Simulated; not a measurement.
# SnPb3: a trial structure relaxed, part 2 of 3

Aim: relax SnPb3 from this start, TiAl3 (D0_22) type (I4/mmm, No. 139), and see where it ends.

DFT PBE, scalar-relativistic, plane waves, PAW. The steps go on from the part before.

## Step 3: The relaxation

input.yaml reads:

```yaml
crystal:
  lattice:
    - [-2.3918554952, 2.3918554952, 5.3428460411]
    - [2.3918554952, -2.3918554952, 5.3428460411]
    - [2.3918554952, 2.3918554952, -5.3428460411]
  atoms:
    - { symbol: Sn, position: [0.0, 0.0, 0.0] }
    - { symbol: Pb, position: [0.5, 0.5, 0.0] }
    - { symbol: Pb, position: [0.25, 0.75, 0.5] }
    - { symbol: Pb, position: [0.75, 0.25, 0.5] }
basis:
  ecutwfc: 420
kpoints:
  mp_grid: { grid: [14, 14, 14] }
hamiltonian:
  xc: pbe
scf:
  occupations: { method: gaussian, width: 0.1 }
output:
  forces: true
  stress: true
  eigenvalues: true
relax:
  adjacent_minimum: "off"
  f_tol: 0.01
  max_steps: 80
  cell: { stress_tol: 0.05 }
```

On the command line:

```
dft run input.yaml --threads 1 --pin off --max-ram 2560MiB --backend cpu --events-out ev --progress --plain --runs-dir out
```

What it wrote:

```text
Warning: RAYON_NUM_THREADS=1 ignored (pool sized by the plan → 1); use --threads N
Engine: dft, x86_64-unknown-linux-gnu
Pseudopotentials: kind: paw
Pseudopotential: Sn, paw, valence charge 14, recommended cutoff 420 eV (normal), Sn.paw
Pseudopotential: Pb, paw, valence charge 14, recommended cutoff 420 eV (normal), Pb.paw
Functional definition: PBE
  parameter kappa = 0.804
  parameter beta = 0.06672455060314922
  exchange = pbe_x(kappa = kappa, mu = beta*pi^2/3)
  correlation = pbe_c(beta = beta)
Crystal: 4 atoms, lattice volume = 122.265 Å³
Basis set: ecut = 420 eV, 2393 PW (Γ), exchange–correlation on 90×90×90 points (8 copies of the dense FFT grid, shifted against one another)
Bands: 34, of which v1, the nominal top of the filled ones, is band 28 counted from 1 (27 counted from 0)
Symmetry: 16 space group operations
Space group: I4/mmm (ITA 139), of the structure as read, at distance tolerance 5.0e-5 Å
k-points: 244 of 2744
Non-local potential: Sn, projectors of the file, l = 0: 2, l = 1: 2, l = 2: 2, l = 3: 2
Non-local potential: Pb, projectors of the file, l = 0: 2, l = 1: 2, l = 2: 2, l = 3: 2
PAW form: soft (Blöchl's): semilocal exchange-correlation on the pseudo side does not see the compensation charge
PAW one-centre angular grid: Sn, 590 points (default); XC on 64 Gauss nodes
PAW one-centre angular grid: Pb, 590 points (default); XC on 64 Gauss nodes
Initial density: superposition of atomic densities (neutral atoms: chi_scale 0, normalization atom), corrected by the library's trained network
Initial wavefunctions: pseudopotential atomic-orbital guess
Functional: x = pbe(κ = 0.804, μ = 0.2195149727645171), c = pbe(β = 0.06672455060314922)
SCF iter   1: F=—  HF=-41743.323308 eV  |F-HF|=—  |Δ(HF+E_count)|=         —  Δρ=8.54e-4  dr2=1.57e-3  ethr=1.77e-3  ⟨swp⟩=8.8  Hψ=41960  notcnv=0  defer=1
preconditioner: auto → Kerker (q_TF=auto, 2.395 Å⁻¹)  [metal: Δε(μ)=0.001 eV  Ē_g=16.718 eV  σ=0.100 eV  W_gap=0.01  n_scr=32 (ndim 8)  ℏωp=25.1 eV  f_vac=0.000  D(μ)=2.15/eV (n_scr^D=10)]
SCF iter   2: F=—  HF=-41743.322203 eV  |F-HF|=—  |Δ(HF+E_count)|=   1.10e-3  Δρ=6.16e-4  dr2=6.12e-4  ethr=2.81e-6  ⟨swp⟩=2.2  Hψ=16896  notcnv=0  defer=1
SCF iter   3: F=—  HF=-41743.322207 eV  |F-HF|=—  |Δ(HF+E_count)|=   4.11e-6  Δρ=2.03e-4  dr2=8.60e-5  ethr=1.09e-6  ⟨swp⟩=2.0  Hψ=14831  notcnv=0  defer=1
SCF iter   4: F=—  HF=-41743.322231 eV  |F-HF|=—  |Δ(HF+E_count)|=   2.32e-5  Δρ=1.15e-4  dr2=1.26e-5  ethr=1.54e-7  ⟨swp⟩=2.0  Hψ=14850  notcnv=0  defer=1
SCF iter   5: F=—  HF=-41743.322228 eV  |F-HF|=—  |Δ(HF+E_count)|=   2.36e-6  Δρ=3.97e-5  dr2=1.35e-6  ethr=2.26e-8  ⟨swp⟩=2.0  Hψ=14850  notcnv=0  defer=1
SCF iter   6: F=—  HF=-41743.322228 eV  |F-HF|=—  |Δ(HF+E_count)|=   3.09e-7  Δρ=1.25e-5  dr2=1.83e-7  ethr=2.40e-9  ⟨swp⟩=2.0  Hψ=14119  notcnv=0  defer=1
SCF iter   7: F=-41743.322228 eV  HF=-41743.322228 eV  |F-HF|=3.42e-9  |Δ(HF+E_count)|=   3.71e-8  Δρ=2.43e-6  dr2=9.83e-9  ethr=1.79e-10  ⟨swp⟩=9.0  Hψ=38877  notcnv=0
SCF 1 converged in 7 iterations: F = -41743.322228 eV  dr2 = 9.83e-9
relax step   1: F+E_penalty+E_count = -41743.32222795 eV  Δ(F+E_penalty+E_count) = +0.000e0 eV  max|allowed force component| = 3.469e-18 eV/Å  Δτ_max = 0.0000 Å  P = +0.832 GPa  Ω = 122.265 Å³  (7 SCF iters, dr2 threshold 1.00e-7 eV, accepted)
Crystal: 4 atoms, lattice volume = 125.132 Å³
Basis set: ecut = 420 eV, 2453 PW (Γ), exchange–correlation on 90×90×90 points (8 copies of the dense FFT grid, shifted against one another)
Initial density: handed on by an earlier stage of this run
Initial wavefunctions: those handed on with the density
iter 1 solved again at ethr=1.61e-6 eV; its pass at ethr=3.10e-3 eV (dr2=9.01e-4 eV) is discarded
SCF iter   1: F=—  HF=-41743.346042 eV  |F-HF|=—  |Δ(HF+E_count)|=         —  Δρ=6.06e-4  dr2=1.04e-3  ethr=1.61e-6  ⟨swp⟩=3.0  Hψ=55232  notcnv=0
preconditioner: auto → Kerker (q_TF=auto, 2.386 Å⁻¹)  [metal: Δε(μ)=0.015 eV  Ē_g=16.648 eV  σ=0.100 eV  W_gap=0.08  n_scr=32 (ndim 8)  ℏωp=24.8 eV  f_vac=0.000  D(μ)=2.25/eV (n_scr^D=10)]
SCF iter   2: F=—  HF=-41743.345902 eV  |F-HF|=—  |Δ(HF+E_count)|=   1.40e-4  Δρ=3.85e-4  dr2=3.96e-4  ethr=1.61e-6  ⟨swp⟩=1.1  Hψ=8312  notcnv=0
SCF iter   3: F=—  HF=-41743.345880 eV  |F-HF|=—  |Δ(HF+E_count)|=   2.26e-5  Δρ=8.07e-5  dr2=1.58e-5  ethr=7.08e-7  ⟨swp⟩=2.0  Hψ=9263  notcnv=0
SCF iter   4: F=—  HF=-41743.345877 eV  |F-HF|=—  |Δ(HF+E_count)|=   2.47e-6  Δρ=2.65e-5  dr2=1.50e-6  ethr=2.81e-8  ⟨swp⟩=2.0  Hψ=12291  notcnv=0
SCF iter   5: F=-41743.345877 eV  HF=-41743.345877 eV  |F-HF|=1.16e-7  |Δ(HF+E_count)|=   2.89e-8  Δρ=1.00e-5  dr2=1.95e-7  ethr=7.14e-10  ⟨swp⟩=7.2  Hψ=36414  notcnv=0
SCF 2 converged in 5 iterations: F = -41743.345877 eV  dr2 = 1.95e-7
relax step   2: F+E_penalty+E_count = -41743.34587720 eV  Δ(F+E_penalty+E_count) = -2.365e-2 eV  max|allowed force component| = 4.879e-19 eV/Å  Δτ_max = 0.0000 Å  P = -0.222 GPa  Ω = 125.132 Å³  energy of the carried Pulay correction = -4.041e-4 eV  (5 SCF iters, dr2 threshold 4.00e-7 eV, accepted)
Crystal: 4 atoms, lattice volume = 124.958 Å³
Basis set: ecut = 420 eV, 2477 PW (Γ), exchange–correlation on 90×90×90 points (8 copies of the dense FFT grid, shifted against one another)
iter 1 solved again at ethr=5.07e-7 eV; its pass at ethr=3.10e-3 eV (dr2=2.84e-4 eV) is discarded
SCF iter   1: F=—  HF=-41743.357600 eV  |F-HF|=—  |Δ(HF+E_count)|=         —  Δρ=4.36e-4  dr2=3.12e-4  ethr=5.07e-7  ⟨swp⟩=2.6  Hψ=57522  notcnv=0
preconditioner: auto → Kerker (q_TF=auto, 2.387 Å⁻¹)  [metal: Δε(μ)=0.011 eV  Ē_g=16.640 eV  σ=0.100 eV  W_gap=0.06  n_scr=30 (ndim 8)  ℏωp=24.9 eV  f_vac=0.000  D(μ)=2.32/eV (n_scr^D=14)]
SCF iter   2: F=—  HF=-41743.357578 eV  |F-HF|=—  |Δ(HF+E_count)|=   2.27e-5  Δρ=2.94e-4  dr2=1.47e-4  ethr=5.07e-7  ⟨swp⟩=1.0  Hψ=8296  notcnv=0
SCF iter   3: F=—  HF=-41743.357560 eV  |F-HF|=—  |Δ(HF+E_count)|=   1.72e-5  Δρ=3.56e-5  dr2=2.28e-6  ethr=2.63e-7  ⟨swp⟩=2.0  Hψ=9393  notcnv=0
SCF iter   4: F=-41743.357560 eV  HF=-41743.357560 eV  |F-HF|=6.28e-9  |Δ(HF+E_count)|=   6.03e-8  Δρ=9.52e-6  dr2=1.50e-7  ethr=7.14e-10  ⟨swp⟩=7.6  Hψ=39870  notcnv=0
SCF 3 converged in 4 iterations: F = -41743.357560 eV  dr2 = 1.50e-7
relax step   3: F+E_penalty+E_count = -41743.35756048 eV  Δ(F+E_penalty+E_count) = -1.168e-2 eV  max|allowed force component| = 2.711e-19 eV/Å  Δτ_max = 0.0000 Å  P = -0.225 GPa  Ω = 124.958 Å³  energy of the carried Pulay correction = -3.787e-4 eV  (4 SCF iters, dr2 threshold 4.00e-7 eV, accepted)
Crystal: 4 atoms, lattice volume = 123.993 Å³
Basis set: ecut = 420 eV, 2445 PW (Γ), exchange–correlation on 90×90×90 points (8 copies of the dense FFT grid, shifted against one another)
iter 1 solved again at ethr=4.25e-7 eV; its pass at ethr=3.10e-3 eV (dr2=2.38e-4 eV) is discarded
SCF iter   1: F=—  HF=-41743.366002 eV  |F-HF|=—  |Δ(HF+E_count)|=         —  Δρ=4.04e-4  dr2=2.47e-4  ethr=4.25e-7  ⟨swp⟩=2.5  Hψ=58303  notcnv=0
preconditioner: auto → Kerker (q_TF=auto, 2.390 Å⁻¹)  [metal: Δε(μ)=0.014 eV  Ē_g=16.654 eV  σ=0.100 eV  W_gap=0.08  n_scr=30 (ndim 8)  ℏωp=25.0 eV  f_vac=0.000  D(μ)=2.27/eV (n_scr^D=14)]
SCF iter   2: F=—  HF=-41743.365998 eV  |F-HF|=—  |Δ(HF+E_count)|=   4.02e-6  Δρ=2.68e-4  dr2=1.12e-4  ethr=4.25e-7  ⟨swp⟩=1.0  Hψ=8296  notcnv=0
SCF iter   3: F=—  HF=-41743.365999 eV  |F-HF|=—  |Δ(HF+E_count)|=   9.57e-7  Δρ=3.36e-5  dr2=2.16e-6  ethr=1.99e-7  ⟨swp⟩=2.0  Hψ=9515  notcnv=0
SCF iter   4: F=-41743.365999 eV  HF=-41743.365999 eV  |F-HF|=7.79e-8  |Δ(HF+E_count)|=   1.92e-7  Δρ=1.35e-5  dr2=3.83e-7  ethr=7.14e-10  ⟨swp⟩=7.6  Hψ=40136  notcnv=0
SCF 4 converged in 4 iterations: F = -41743.365999 eV  dr2 = 3.83e-7
relax step   4: F+E_penalty+E_count = -41743.36599884 eV  Δ(F+E_penalty+E_count) = -8.438e-3 eV  max|allowed force component| = 6.505e-19 eV/Å  Δτ_max = 0.0000 Å  P = +0.078 GPa  Ω = 123.993 Å³  energy of the carried Pulay correction = -2.425e-4 eV  (4 SCF iters, dr2 threshold 4.00e-7 eV, accepted)
Crystal: 4 atoms, lattice volume = 123.660 Å³
Basis set: ecut = 420 eV, 2413 PW (Γ), exchange–correlation on 90×90×90 points (8 copies of the dense FFT grid, shifted against one another)
iter 1 solved again at ethr=8.09e-7 eV; its pass at ethr=3.10e-3 eV (dr2=4.53e-4 eV) is discarded
SCF iter   1: F=—  HF=-41743.367199 eV  |F-HF|=—  |Δ(HF+E_count)|=         —  Δρ=5.73e-4  dr2=5.06e-4  ethr=8.09e-7  ⟨swp⟩=3.2  Hψ=59014  notcnv=0
preconditioner: auto → Kerker (q_TF=auto, 2.391 Å⁻¹)  [metal: Δε(μ)=0.012 eV  Ē_g=16.656 eV  σ=0.100 eV  W_gap=0.07  n_scr=30 (ndim 8)  ℏωp=25.0 eV  f_vac=0.000  D(μ)=1.78/eV (n_scr^D=10)]
SCF iter   2: F=—  HF=-41743.367195 eV  |F-HF|=—  |Δ(HF+E_count)|=   3.85e-6  Δρ=3.83e-4  dr2=2.42e-4  ethr=8.09e-7  ⟨swp⟩=1.0  Hψ=8297  notcnv=0
SCF iter   3: F=—  HF=-41743.367193 eV  |F-HF|=—  |Δ(HF+E_count)|=   2.41e-6  Δρ=4.68e-5  dr2=4.74e-6  ethr=4.33e-7  ⟨swp⟩=2.0  Hψ=9576  notcnv=0
SCF iter   4: F=—  HF=-41743.367239 eV  |F-HF|=—  |Δ(HF+E_count)|=   4.60e-5  Δρ=1.32e-5  dr2=3.51e-7  ethr=8.46e-9  ⟨swp⟩=2.0  Hψ=11239  notcnv=0
SCF iter   5: F=-41743.367239 eV  HF=-41743.367239 eV  |F-HF|=7.63e-9  |Δ(HF+E_count)|=   3.64e-8  Δρ=4.00e-6  dr2=3.29e-8  ethr=1.52e-10  ⟨swp⟩=6.9  Hψ=37345  notcnv=0
SCF 5 converged in 5 iterations: F = -41743.367239 eV  dr2 = 3.29e-8
relax step   5: F+E_penalty+E_count = -41743.36723903 eV  Δ(F+E_penalty+E_count) = -1.240e-3 eV  max|allowed force component| = 1.388e-17 eV/Å  Δτ_max = 0.0000 Å  P = +0.206 GPa  Ω = 123.660 Å³  energy of the carried Pulay correction = -1.936e-4 eV  (5 SCF iters, dr2 threshold 8.49e-8 eV, accepted)
Crystal: 4 atoms, lattice volume = 124.223 Å³
iter 1 solved again at ethr=2.95e-7 eV; its pass at ethr=3.10e-3 eV (dr2=1.65e-4 eV) is discarded
SCF iter   1: F=—  HF=-41743.369205 eV  |F-HF|=—  |Δ(HF+E_count)|=         —  Δρ=3.46e-4  dr2=1.91e-4  ethr=2.95e-7  ⟨swp⟩=2.7  Hψ=58069  notcnv=0
preconditioner: auto → Kerker (q_TF=auto, 2.389 Å⁻¹)  [metal: Δε(μ)=0.015 eV  Ē_g=16.648 eV  σ=0.100 eV  W_gap=0.09  n_scr=30 (ndim 8)  ℏωp=24.9 eV  f_vac=0.000  D(μ)=1.94/eV (n_scr^D=10)]
SCF iter   2: F=—  HF=-41743.369196 eV  |F-HF|=—  |Δ(HF+E_count)|=   9.18e-6  Δρ=2.30e-4  dr2=8.86e-5  ethr=2.95e-7  ⟨swp⟩=1.0  Hψ=8296  notcnv=0
SCF iter   3: F=—  HF=-41743.369190 eV  |F-HF|=—  |Δ(HF+E_count)|=   5.60e-6  Δρ=2.75e-5  dr2=1.38e-6  ethr=1.58e-7  ⟨swp⟩=2.0  Hψ=9532  notcnv=0
SCF iter   4: F=-41743.369191 eV  HF=-41743.369191 eV  |F-HF|=1.48e-8  |Δ(HF+E_count)|=   3.29e-8  Δρ=1.13e-5  dr2=2.25e-7  ethr=7.14e-10  ⟨swp⟩=7.5  Hψ=38997  notcnv=0
SCF 6 converged in 4 iterations: F = -41743.369191 eV  dr2 = 2.25e-7
relax step   6: F+E_penalty+E_count = -41743.36919051 eV  Δ(F+E_penalty+E_count) = -1.951e-3 eV  max|allowed force component| = 3.253e-19 eV/Å  Δτ_max = 0.0000 Å  P = +0.025 GPa  Ω = 124.223 Å³  energy of the carried Pulay correction = -2.739e-4 eV  (4 SCF iters, dr2 threshold 4.00e-7 eV, accepted)
Crystal: 4 atoms, lattice volume = 124.291 Å³
Basis set: ecut = 420 eV, 2429 PW (Γ), exchange–correlation on 90×90×90 points (8 copies of the dense FFT grid, shifted against one another)
iter 1 solved again at ethr=3.82e-8 eV; its pass at ethr=3.10e-3 eV (dr2=2.14e-5 eV) is discarded
SCF iter   1: F=—  HF=-41743.369393 eV  |F-HF|=—  |Δ(HF+E_count)|=         —  Δρ=8.60e-5  dr2=1.10e-5  ethr=3.82e-8  ⟨swp⟩=3.7  Hψ=52447  notcnv=0
preconditioner: auto → Kerker (q_TF=auto, 2.389 Å⁻¹)  [metal: Δε(μ)=0.017 eV  Ē_g=16.645 eV  σ=0.100 eV  W_gap=0.10  n_scr=30 (ndim 8)  ℏωp=24.9 eV  f_vac=0.000  D(μ)=1.84/eV (n_scr^D=10)]
SCF iter   2: F=—  HF=-41743.369392 eV  |F-HF|=—  |Δ(HF+E_count)|=   1.19e-6  Δρ=5.65e-5  dr2=5.03e-6  ethr=1.97e-8  ⟨swp⟩=1.0  Hψ=8296  notcnv=0
SCF iter   3: F=—  HF=-41743.369438 eV  |F-HF|=—  |Δ(HF+E_count)|=   4.61e-5  Δρ=6.41e-6  dr2=5.33e-8  ethr=8.98e-9  ⟨swp⟩=2.0  Hψ=9637  notcnv=0
SCF iter   4: F=-41743.369438 eV  HF=-41743.369438 eV  |F-HF|=7.49e-10  |Δ(HF+E_count)|=   1.40e-8  Δρ=1.82e-6  dr2=6.28e-9  ethr=1.80e-11  ⟨swp⟩=6.9  Hψ=36964  notcnv=0
SCF 7 converged in 4 iterations: F = -41743.369438 eV  dr2 = 6.28e-9
relax step   7: F+E_penalty+E_count = -41743.36943786 eV  Δ(F+E_penalty+E_count) = -2.473e-4 eV  max|allowed force component| = 1.301e-18 eV/Å  Δτ_max = 0.0000 Å  P = +0.004 GPa  Ω = 124.291 Å³  energy of the carried Pulay correction = -2.832e-4 eV  (4 SCF iters, dr2 threshold 1.01e-8 eV, accepted)
Initial wavefunctions: pseudopotential atomic-orbital guess (no wavefunctions were taken with the density)
iter 1 solved again at ethr=6.46e-8 eV; its pass at ethr=3.10e-3 eV (dr2=3.62e-5 eV) is discarded
SCF iter   1: F=—  HF=-41743.369927 eV  |F-HF|=—  |Δ(HF+E_count)|=         —  Δρ=8.96e-5  dr2=1.41e-6  ethr=6.46e-8  ⟨swp⟩=3.6  Hψ=66081  notcnv=0
preconditioner: auto → Kerker (q_TF=auto, 2.389 Å⁻¹)  [metal: Δε(μ)=0.018 eV  Ē_g=16.645 eV  σ=0.100 eV  W_gap=0.10  n_scr=30 (ndim 8)  ℏωp=24.9 eV  f_vac=0.000  D(μ)=1.84/eV (n_scr^D=10)]
SCF iter   2: F=—  HF=-41743.369922 eV  |F-HF|=—  |Δ(HF+E_count)|=   5.59e-6  Δρ=4.76e-5  dr2=3.93e-7  ethr=2.51e-9  ⟨swp⟩=2.7  Hψ=14223  notcnv=0
SCF iter   3: F=—  HF=-41743.369924 eV  |F-HF|=—  |Δ(HF+E_count)|=   2.52e-6  Δρ=3.25e-6  dr2=3.81e-9  ethr=7.01e-10  ⟨swp⟩=2.0  Hψ=13162  notcnv=0
SCF iter   4: F=—  HF=-41743.369924 eV  |F-HF|=—  |Δ(HF+E_count)|=   5.41e-9  Δρ=4.24e-7  dr2=3.41e-10  ethr=6.81e-12  ⟨swp⟩=2.0  Hψ=14265  notcnv=0
SCF iter   5: F=—  HF=-41743.369924 eV  |F-HF|=—  |Δ(HF+E_count)|=  3.64e-11  Δρ=1.76e-7  dr2=7.38e-11  ethr=1.00e-12  ⟨swp⟩=6.8  Hψ=37219  notcnv=0
SCF iter   6: F=-41743.369924 eV  HF=-41743.369924 eV  |F-HF|=2.18e-11  |Δ(HF+E_count)|=  4.37e-11  Δρ=4.71e-8  dr2=5.94e-12  ethr=1.00e-12  ⟨swp⟩=4.3  Hψ=25042  notcnv=0
SCF 8 converged in 6 iterations: F = -41743.369924 eV  dr2 = 5.94e-12
relax step   8: F+E_penalty+E_count = -41743.36992409 eV  Δ(F+E_penalty+E_count) = -4.862e-4 eV  max|allowed force component| = 6.505e-19 eV/Å  Δτ_max = 0.0000 Å  P = -0.001 GPa  Ω = 124.291 Å³  stress off target by 9.65e-3 GPa  SCF on the basis re-selected at this cell (its energy is not comparable with the rows above)  (6 SCF iters)
basis re-selected at this cell: Δ(F+E_penalty+E_count) = -4.862e-4 eV, ΔP = -0.005 GPa vs the last step (what re-selecting the basis moved, of the pressure what is left beyond the Pulay correction that the steps carried, after the strain that the cell walked since its last selection, with what the two solves' SCF thresholds leave and, on support functions, any second-order correction that the steps lacked; it is no measure of the basis error at this ecutwfc). This SCF's stress stands 9.65e-3 GPa from its target on what of the cell is left free (relax.cell.stress_tol is 5.00e-2 GPa) and its largest allowed force component is 6.51e-19 eV/Å (relax.f_tol is 1.00e-2 eV/Å): within both
SCF converged after 6 iterations
Free energy (F): -41743.369924 eV
Harris-Foulkes:  -41743.369924 eV  (|F-HF|=2.18e-11)
Internal energy: -41743.360742 eV  (E = F + TS)
E sigma→0 (E₀):  -41743.365333 eV
Entropy (-TS):   -0.009183 eV (-2.296 meV/atom)
Fermi energy:    10.249276 eV
--- Per-component energies (eV) ---
  E_band       = -229.574369
  E_kinetic    = 1050.430569
  E_local      = -4009.953575  (includes V_loc(G=0)·N_el)
  E_nonlocal   = 1015.812598
  E_hartree    = 1781.168488
  E_xc         = -1044.503755
  E_vxc        = -492.723139  (∫ρ·V_xc dr)
  E_paw        = -35350.519457  (= ΣΔE_a)
  E_vpaw       = -1355.477975  (= ΣTr[D̂ρ^β])
  E_aug_tail   = 0.000143  (compensation charges beyond the density's cutoff)
  E_ewald      = -5185.795752
  E_smearing   = -0.009183  (= −TS)
  E_closure    = -0.000000  (closes the sum)
  Σ components = -41743.369924   (vs F -41743.369924, Δ=0.00e0)
--- Forces (eV/Å), atoms counted from 1 ---
  atom   1  Sn     0.00000000     0.00000000     0.00000000
  atom   2  Pb     0.00000000     0.00000000     0.00000000
  atom   3  Pb    -0.00000000    -0.00000000     0.00000000
  atom   4  Pb     0.00000000     0.00000000     0.00000000
  max |Σ_I F_I| component: 8.67e-19 eV/Å
--- Stress (GPa, compression-positive) ---
        0.002908       0.000000      -0.000000
        0.000000       0.002908      -0.000000
        0.000000      -0.000000      -0.009648
  P = ⅓ Tr σ = -0.0013 GPa (-0.013 kbar)
--- Band table (eV; the first three rows and the last of 244) ---
  k-point 0: bands = ["-11.2359", "-11.2359", "-11.2357", "-11.2351", "-11.2334", "-6.9293", "-6.8567", "-6.8312", "-6.8312", "-6.8295", "-6.7887", "-6.7887", "-6.7614", "-6.7143", "-6.6946", "-6.6770", "-6.6449", "-6.6187", "-6.6187", "-6.5702", "-1.0906", "3.5539", "3.5790", "4.9302", "7.1545", "8.8545", "8.8545", "8.8705", "8.8705", "10.3381", "10.3837", "12.0746", "12.0746", "15.3041"]
  k-point 1: bands = ["-11.2360", "-11.2359", "-11.2356", "-11.2349", "-11.2333", "-6.9218", "-6.8528", "-6.8427", "-6.8296", "-6.8132", "-6.7938", "-6.7918", "-6.7517", "-6.7133", "-6.6941", "-6.6803", "-6.6481", "-6.6235", "-6.6220", "-6.5773", "-1.0289", "3.4395", "3.5420", "4.8446", "7.2311", "8.4831", "8.4901", "9.1185", "9.1392", "10.8142", "10.8498", "11.4899", "12.1485", "15.6023"]
  k-point 2: bands = ["-11.2361", "-11.2359", "-11.2355", "-11.2344", "-11.2329", "-6.9036", "-6.8499", "-6.8396", "-6.8249", "-6.8007", "-6.7997", "-6.7931", "-6.7325", "-6.7108", "-6.6927", "-6.6916", "-6.6562", "-6.6363", "-6.6355", "-6.5913", "-0.8440", "3.1602", "3.4186", "4.6659", "7.4593", "7.8584", "7.8613", "9.8418", "9.8566", "10.4061", "11.7215", "11.7538", "12.3724", "15.3004"]
  k-point 243: bands = ["-11.2364", "-11.2364", "-11.2358", "-11.2355", "-11.2334", "-6.9169", "-6.9169", "-6.9143", "-6.8908", "-6.8138", "-6.8035", "-6.7298", "-6.7111", "-6.7111", "-6.6773", "-6.6653", "-6.6141", "-6.6001", "-6.6001", "-6.5703", "0.2544", "0.7187", "3.4119", "4.3904", "7.0159", "7.0159", "12.0509", "12.3265", "12.3265", "12.3311", "12.3774", "12.7412", "13.8823", "13.8823"]
--- Relaxed structure (7 steps of the walk, 7 accepted, 1 SCFs on fresh bases) ---
  F+E_penalty+E_count = -41743.36992409 eV   max|allowed force component| = 6.505e-19 eV/Å   (the final SCF, on the basis selected at the relaxed cell)
  cell:  # Å, volume = 124.2913 Å³
    - [-2.509843329473831, 2.509843329473831, 4.932731768036869]
    - [2.509843329473831, -2.509843329473831, 4.932731768036869]
    - [2.509843329473831, 2.509843329473831, -4.932731768036869]
  atoms:
    - { symbol: Sn, position: [-1.5604785649565248e-34, 1.7195060800740266e-34, 1.041102707826299e-34] }
    - { symbol: Pb, position: [0.5, 0.5, -4.727914842071466e-34] }
    - { symbol: Pb, position: [0.24999999999999994, 0.7500000000000001, 0.5000000000000001] }
    - { symbol: Pb, position: [0.7500000000000001, 0.24999999999999994, 0.5000000000000001] }
```

Run time: 3.5 min. Hardware: 1 thread of Intel Xeon 6975P-C (Granite Rapids), shared host; peak memory 1 GiB.

Relaxation path:

```csv
step,E - E(step 1) (eV/cell),largest force component (eV/Å),pressure (GPa),volume (Å³)
1,0.0000,0.0000,0.83,122.27
2,-0.0236,0.0000,-0.22,125.13
3,-0.0353,0.0000,-0.22,124.96
4,-0.0438,0.0000,0.08,123.99
5,-0.0450,0.0000,0.21,123.66
6,-0.0470,0.0000,0.02,124.22
7,-0.0472,0.0000,0.00,124.29
8,-0.0477,0.0000,0.00,124.29
```

Step 1 is the start. Step 8 repeats the geometry before it on a plane-wave basis chosen anew for that cell, so its energy need not be comparable with the rows above.

Lengths and angles in the start's conventional setting:

|  | before | after | change |
| --- | --- | --- | --- |
| a (Å) | 4.784 | 5.020 | +4.9 % |
| b (Å) | 4.784 | 5.020 | +4.9 % |
| c (Å) | 10.686 | 9.865 | -7.7 % |
| volume (Å³/atom) | 30.57 | 31.07 | +1.7 % |
| shortest distance (Å) | 3.383 | 3.519 | +4.0 % |
| space group (0.01 Å) | I4/mmm | I4/mmm | same |

Forces and stress were held to the start's 16 operations: a distortion of lower symmetry was not tested.

[end of part 2 of 3]
